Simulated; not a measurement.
# ClGeH6Si radical (built from SMILES [GeH3].[SiH3]Cl): search for a transition state

Wanted: the transition state of a halogen abstraction (form Cl1–Ge3 and break Cl1–Si2). The guess is relaxed with those distances held, a saddle search follows, and vibrations and two downhill relaxations check it.

The runs use an electronic-structure code, Gaussian basis; PBE0-D4, def2-SVP first, then def2-TZVP.

153 further runs of the same task are left out: 1 that didn't finish, 152 set aside as unsound or not needed.

**1. The system as given**

The guess: 9 atoms, charge 0, spin multiplicity 2.

Atoms are counted from 1 here; the program's logs count them from 0.

Bond lengths: Cl1–Ge3 2.271 Å, Si2–H4 1.446 Å, Si2–H5 1.446 Å, Si2–H6 1.446 Å, Ge3–H7 1.509 Å, Ge3–H8 1.509 Å, Ge3–H9 1.509 Å. Angles: H4–Si2–H5 117.8°, H4–Si2–H6 117.8°, H5–Si2–H6 117.8°, Cl1–Ge3–H7 112.8°, Cl1–Ge3–H8 112.9°, Cl1–Ge3–H9 112.5°, H7–Ge3–H8 106.0°, H7–Ge3–H9 106.0°, H8–Ge3–H9 106.0°.

Geometry (Å):

```xyz
9
charge 0, multiplicity 2
Cl   -0.00720    0.01500   -0.00260
Si    0.70260   -2.21890    1.08050
Ge   -0.62650    1.97840   -0.96180
H     0.95830   -1.73900    2.42050
H     1.84240   -2.51370    0.24090
H    -0.51360   -2.96750    0.85320
H    -2.04420    2.37290   -0.62640
H     0.24000    3.13820   -0.53590
H    -0.55190    1.93470   -2.46850
```

Distances that are to change: Cl1–Ge3 2.27 Å, Cl1–Si2 2.58 Å.

**2. Constrained relaxation of the guess**

File hold/in.yaml:

```yaml
crystal:
  periodic: [false, false, false]
  atoms:
    - {symbol: Cl, position_ang: [-0.007200, 0.015000, -0.002600]}
    - {symbol: Si, position_ang: [0.702600, -2.218900, 1.080500]}
    - {symbol: Ge, position_ang: [-0.626500, 1.978400, -0.961800]}
    - {symbol: H, position_ang: [0.958300, -1.739000, 2.420500]}
    - {symbol: H, position_ang: [1.842400, -2.513700, 0.240900]}
    - {symbol: H, position_ang: [-0.513600, -2.967500, 0.853200]}
    - {symbol: H, position_ang: [-2.044200, 2.372900, -0.626400]}
    - {symbol: H, position_ang: [0.240000, 3.138200, -0.535900]}
    - {symbol: H, position_ang: [-0.551900, 1.934700, -2.468500]}
basis:
  gaussian: {orbitals: def2-SVP}
magnetization: {spin_polarized: true, initial_magnetization: 1}
hamiltonian: {xc: pbe0, dispersion: d4}
relax: {f_tol: 0.04, max_steps: 150, escape_saddle: false, constraints: [{distance: [0, 2]}, {distance: [0, 1]}]}
```

Started as:

```sh
$ dft run in.yaml --threads 8 --pin off --events-out ev --progress --plain --max-ram 19148MiB
```

Further steps of the session: A starting Hessian; Saddle search in the small basis; Saddle search in triple zeta; Checking the order of the point; Relaxing after a step of 0.30 Å one way along the mode; Relaxing after a step of 0.30 Å the other way along the mode.

What does the calculation give? Wanted: imaginary mode; barrier from the start side; barrier from the end side; energy of the step; pairs that change; zero-point energy at the saddle.

The runs gave:

| quantity | value |
| --- | --- |
| imaginary mode | 305i cm⁻¹ |
| barrier from the start side | 74.5 kJ/mol |
| barrier from the end side | 31.3 kJ/mol |
| energy of the step | +43.3 kJ/mol |
| pairs that change | Cl1–Ge3 formed, Cl1–Si2 broken |
| zero-point energy at the saddle | 1.241 eV |

The point has a single imaginary mode (305i cm⁻¹), as a transition state must. It joins the planned start and end. At PBE0-D4/def2-TZVP the electronic barrier is 74.5 kJ/mol, about 30 kT at 298 K, and the step runs 43.3 kJ/mol uphill. These are plain relaxations, not an intrinsic reaction coordinate. Lower complexes than these ends may exist.

Time and hardware: 160 of the runs behind this (inputs of 4 to 9 atoms) took 0.15 s to 2.8 min of wall time each (median 1.1 s), on 8 threads of Arm Neoverse V2. Of these: PBE0-D4/def2-TZVP relaxation (4 runs, 4 to 5 atoms), 0.7 to 1.6 s each; PBE0-D4/def2-SVP (5 runs, 9 atoms), 0.9 to 40 s each; PBE0-D4/def2-TZVP vibrational analysis (7 runs, 4 to 9 atoms), 2.1 to 69 s each; PBE0-D4/def2-TZVP (2 runs, 9 atoms), 19 to 22 s each. Each time covers all that its run computed. The hosts were shared, so the times are rough. The program was a development build.
